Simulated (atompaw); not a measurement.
**Cu: generating and testing a PAW (atompaw) potential**

Aim: build the potential from the settings below, then test how well it stands in for the atom: scattering, ghost states and the plane-wave cutoff that it needs.

Method: atompaw 4.2.0.5, PBE, scalar-relativistic.

## (1) Settings

Typed settings, in words:

```json
{
 "element": "copper (Cu, Z = 29)",
 "type": "PAW",
 "frozen core": "[Ne]",
 "valence charge": "19",
 "reference configuration": "3s2 3p6 3d10 4s1 4p0",
 "partial waves": "3s (bound): rc 0.80 bohr; 4s (bound): rc 1.05 bohr; 3p (bound): rc 1.05 bohr; 4p (bound, empty): rc 1.25 bohr; 3d (bound): rc 0.85 bohr; 3d channel at 0.7 Ry: rc 0.85 bohr",
 "local potential": "bessel scheme, radius 0.85 bohr",
 "core correction": "smooth core density matched at 0.95 bohr",
 "augmentation charge": "sinc compensation charge, radius 1.00 bohr; PAW radius 1.25 bohr; waves and projectors: custom polynom gramschmidtortho"
}
```

The outer shells as boxes (Hund's rule for the drawing; the calculation is spin-unpolarised):

```
[Ne] core
3s [↑↓]
3p [↑↓][↑↓][↑↓]
3d [↑↓][↑↓][↑↓][↑↓][↑↓]
4s [↑ ]
4p [  ][  ][  ]
```

An earlier all-electron run gives the scale for the radii.

All-electron outer shells of the reference configuration (PBE, scalar-relativistic, ld1.x):

| shell | level (eV) | outermost node (bohr) | outermost maximum (bohr) |
| --- | --- | --- | --- |
| 2s | -1062.47 | 0.07 | 0.20 |
| 2p | -916.98 | – | 0.16 |
| 3s | -114.70 | 0.29 | 0.61 |
| 3p | -72.14 | 0.26 | 0.62 |
| 3d | -5.04 | – | 0.60 |
| 4s | -4.61 | 0.89 | 2.27 |
| 4p | -0.70 | 0.97 | 3.65 |

## (2) The generation run

Cu.input

```
Cu 29
GGA-PBE scalarrelativistic loggrid 1500 logderivrange -10 5 376
4 4 3 0 0 0
4 0 1
4 1 0
0 0 0
c
c
v
v
c
v
v
v
2
1.25 1.00 0.85 0.95
n
n
y
0.7
n
custom polynom gramschmidtortho sinc
bessel
0.80
1.05
1.05
1.25
0.85
0.85
PWSCFOUT
UPFDX 0.0125d0 UPFXMIN -7.d0 UPFZMESH 29.d0
END
```

Command:

```bash
$ atompaw < Cu.input > Cu.log
```

What the program wrote to the file Cu (summary file):

```text
 Completed calculations for Cu (AE)

 Exchange-correlation type: GGA, Perdew-Burke-Ernzerhof

 Radial integration grid is logarithmic 
 r0 =   2.8831811E-04 h =   8.3612251E-03   n =      1500 rmax =   8.0000000E+01

 Scalar relativistic calculation

 AEatom converged in  38 iterations
   nz     =  29.00
   delta  =       7.356348099159E-17

 All Electron Orbital energies:         
  n  l      occupancy      energy
  1  0      2.0000000E+00 -6.5054903E+02
  2  0      2.0000000E+00 -7.8090464E+01
  3  0      2.0000000E+00 -8.4306053E+00
  4  0      1.0000000E+00 -3.3883346E-01
  2  1      6.0000000E+00 -6.7396579E+01
  3  1      6.0000000E+00 -5.3024977E+00
  4  1      0.0000000E+00 -5.1232740E-02
  3  2      1.0000000E+01 -3.7034877E-01

 Total energy
   Total                    :    -3309.69835494030622

 ---
 Completed calculations for Cu (SC)

 Exchange-correlation type: GGA, Perdew-Burke-Ernzerhof

 Radial integration grid is logarithmic 
 r0 =   2.8831811E-04 h =   8.3612251E-03   n =      1500 rmax =   8.0000000E+01

 Scalar relativistic calculation

 SCatom converged in   1 iterations
   nz     =  29.00
   delta  =       6.677474238336E-17

 Valence Electron Orbital energies:         
  n  l      occupancy      energy
   3  0      2.0000000E+00 -8.4306053E+00
   4  0      1.0000000E+00 -3.3883346E-01
   3  1      6.0000000E+00 -5.3024977E+00
   4  1      0.0000000E+00 -5.1232740E-02
   3  2      1.0000000E+01 -3.7034877E-01

 Total energy
   Total                    :    -3309.69835494210110
   Valence                  :     -486.61144221567326

 PAW parameters: 
       lmax =            2
         rc =    1.2539160165281618     
        irc =         1003
   rc_shape =    1.0004602600668957     
    rc_vloc =   0.85346329527474707     
    rc_core =   0.95149388145802449     
   Vloc: truncated form - Vps(r)=A.sin(qr)/r for r<rc
   Projector type: polynomial pseudization + Gram-Schmidt ortho.
   Sinc^2 compensation charge shape zeroed at   1.0005E+00

 Number of basis functions     6
 No.   n  nodes  l      Energy         Cp coeff         Occ
  1    3    2    0   -0.8430605E+01  0.1000000E+01  0.2000000E+01
  2    4    3    0   -0.3388335E+00 -0.1252599E+00  0.1000000E+01
  3    3    1    1   -0.5302498E+01  0.1000000E+01  0.6000000E+01
  4    4    2    1   -0.5123274E-01 -0.5360171E+00  0.0000000E+00
  5    3    0    2   -0.3703488E+00  0.1000000E+01  0.1000000E+02
  6  999    1    2    0.7000000E+00  0.1406132E-04  0.0000000E+00

 Eigenvalues of overlap operator (in the basis of projectors):
    1        1.70321586E-01
    2        4.78905170E-01
    3        1.03877452E+00
    4        9.84361688E+00
    5        3.36741456E+01
    6        3.93491932E+03

 Orbital leakage outside PAW augmentation regions
   orb  is_core?  %out_of_sphere
   1 0    T           0.00
   2 0    T           0.00
   3 0    F           4.02
   4 0    F          96.41
   2 1    T           0.00
   3 1    F           6.85
   4 1    F          99.23
   3 2    F          27.12

 Summary of PAW energies
   Total valence energy     :   -486.61205500886621
   Smooth energy            :    264.63488275463516
   One center               :   -751.24693776350136
   Smooth kinetic           :    168.21907953677075
   Vloc energy              :     30.08551502156013
   Smooth exch-corr         :    -31.89523334756538
   One-center xc            :   -103.17200081283519
```

Run time: 4.4 s. Hardware: 1 thread of AMD EPYC 9R45, shared host.

Partial waves on a coarse radial grid (AE all-electron, PS pseudo):

```tsv
r (bohr)	3s AE	3s PS
0.048	0.2528	0.1636
0.096	-0.3565	0.3254
0.144	-0.6846	0.4836
0.192	-0.6444	0.6360
0.240	-0.3704	0.7804
0.288	0.0003	0.9142
0.337	0.3818	1.0368
0.385	0.7067	1.1404
0.433	0.9618	1.2247
0.481	1.1430	1.2874
0.529	1.2564	1.3266
0.577	1.3124	1.3414
0.625	1.3228	1.3323
0.673	1.2986	1.3008
0.721	1.2497	1.2499
0.769	1.1841	1.1841
0.817	1.1083	1.1083
0.865	1.0270	1.0270
0.913	0.9441	0.9441
0.962	0.8605	0.8605
1.010	0.7813	0.7813
1.058	0.7061	0.7061
1.106	0.6356	0.6356
1.154	0.5702	0.5702
1.202	0.5101	0.5101
1.250	0.4551	0.4551
```

## (3) Logarithmic derivatives

Taken from the files of the generation run. The phase is arctan(r·u′/u) with u = r·R, unwrapped, with energies in Ry. A pole is an energy at which the radial function vanishes at the test radius. The pseudo phase is shifted by a multiple of π to meet the all-electron one at the reference energy. Levels narrower than the energy grid can be missing from the poles. The last column is the largest difference on the grid between −1 and +1 Ry.

| channel | radius (bohr) | reference (Ry) | poles AE | poles PS | window around the reference with phases within 0.05 rad (Ry) | largest difference near zero (rad) |
| --- | --- | --- | --- | --- | --- | --- |
| s | 1.25 | -0.34 | -7.29 | -7.29 | the whole range | 0.000 |
| p | 1.25 | -0.05 | -3.88 | -3.88 | the whole range | 0.000 |
| d | 1.25 | -0.37 | 1.58 | 1.58 | the whole range | 0.000 |

Phases (rad) along the scan:

```tsv
E (Ry)	p AE	p PS	d AE	d PS
-10.00	1.226	1.227	1.319	1.319
-9.52	1.203	1.203	1.313	1.313
-9.04	1.172	1.173	1.306	1.306
-8.56	1.132	1.133	1.298	1.298
-8.08	1.075	1.076	1.289	1.289
-7.60	0.987	0.988	1.280	1.280
-7.12	0.835	0.836	1.269	1.269
-6.64	0.526	0.527	1.256	1.256
-6.16	-0.125	-0.124	1.242	1.242
-5.68	-0.860	-0.860	1.226	1.226
-5.20	-1.237	-1.237	1.207	1.207
-4.72	-1.417	-1.417	1.184	1.184
-4.24	-1.519	-1.519	1.156	1.156
-3.76	-1.585	-1.585	1.119	1.119
-3.28	-1.632	-1.632	1.071	1.071
-2.80	-1.669	-1.669	1.004	1.004
-2.32	-1.699	-1.699	0.903	0.903
-1.84	-1.725	-1.725	0.736	0.736
-1.36	-1.748	-1.748	0.426	0.426
-0.88	-1.770	-1.770	-0.135	-0.135
-0.40	-1.791	-1.791	-0.767	-0.767
0.08	-1.812	-1.812	-1.154	-1.154
0.56	-1.833	-1.833	-1.360	-1.360
1.04	-1.855	-1.855	-1.481	-1.481
1.52	-1.879	-1.879	-1.562	-1.562
2.00	-1.904	-1.904	-1.622	-1.622
2.48	-1.932	-1.932	-1.669	-1.669
2.96	-1.964	-1.963	-1.708	-1.708
3.44	-1.999	-1.998	-1.744	-1.744
3.92	-2.041	-2.039	-1.777	-1.777
4.40	-2.089	-2.086	-1.810	-1.810
4.88	-2.148	-2.143	-1.843	-1.843
```

## (4) Cutoff and ghost test in a Bessel basis

A separate test, outside the generator: the pseudo-atom's Hamiltonian at the reference potential is diagonalised in spherical Bessel functions j_l(qr) that vanish at 20 bohr, with q² up to the cutoff.

All-electron valence levels (Ry): 3s -8.4306, 4s -0.3388, 3p -5.3025, 4p -0.0512, 3d -0.3703. The lowest levels of each channel (Ry) by cutoff; the last column sums, over occupied levels, occupation times the distance from the level at 400 Ry. A positive value at high cutoff is not a bound level.

```tsv
cutoff (Ry)	s #1	s #2	p #1	p #2	d #1	f #1	Σ f·Δε (mRy)
8	-6.5619	-0.2160	-0.2392	0.0293	0.0628	0.1119	38571.4
18	-8.1671	-0.3135	-0.9126	0.0011	0.0626	0.1119	31221.3
35	-8.4051	-0.3377	-4.8649	-0.0501	0.0624	0.1119	7005.1
55	-8.4109	-0.3388	-5.2844	-0.0511	0.0583	0.1119	4434.5
90	-8.4287	-0.3388	-5.3003	-0.0511	-0.3028	0.1119	693.0
140	-8.4301	-0.3388	-5.3024	-0.0511	-0.3646	0.1119	59.5
230	-8.4306	-0.3388	-5.3025	-0.0511	-0.3700	0.1119	3.5
400	-8.4306	-0.3388	-5.3025	-0.0511	-0.3703	0.1119	0.0
```

The sum stays within 10 mRy from 230 Ry and within 1 mRy only somewhere over 300 Ry. The sum leaves out empty levels, which can need more. Ghost test: no level below the all-electron spectrum of its channel (s, p, d, f tested).

## (5) Summary of results

| quantity | value |
| --- | --- |
| cutoffs for 10 and 1 mRy, occupied levels | 230 Ry and over 300 Ry |
| bound ghosts | none found |
| largest phase difference near zero energy, channels read | 0.000 rad |
| lowest eigenvalue of the overlap (Bessel basis) | 0.180 (s) |
| share of valence orbitals outside the PAW sphere | 3s 4 %, 4s 96 %, 3p 7 %, 4p 99 %, 3d 27 % |
| UPF file | written |

The potential is very hard: the looser tolerance needs 230 Ry. The tighter tolerance needs over 300 Ry, and converged work needs a cutoff nearer that. The slowest occupied level is 3d: taken alone it needs 230 Ry to come within 1 mRy, against 110 Ry for 3p. The Bessel-basis test finds no level below the valence levels. Near zero energy the phases of the channels with partial waves agree within 0.001 rad. All of this concerns the isolated atom, not yet a solid.
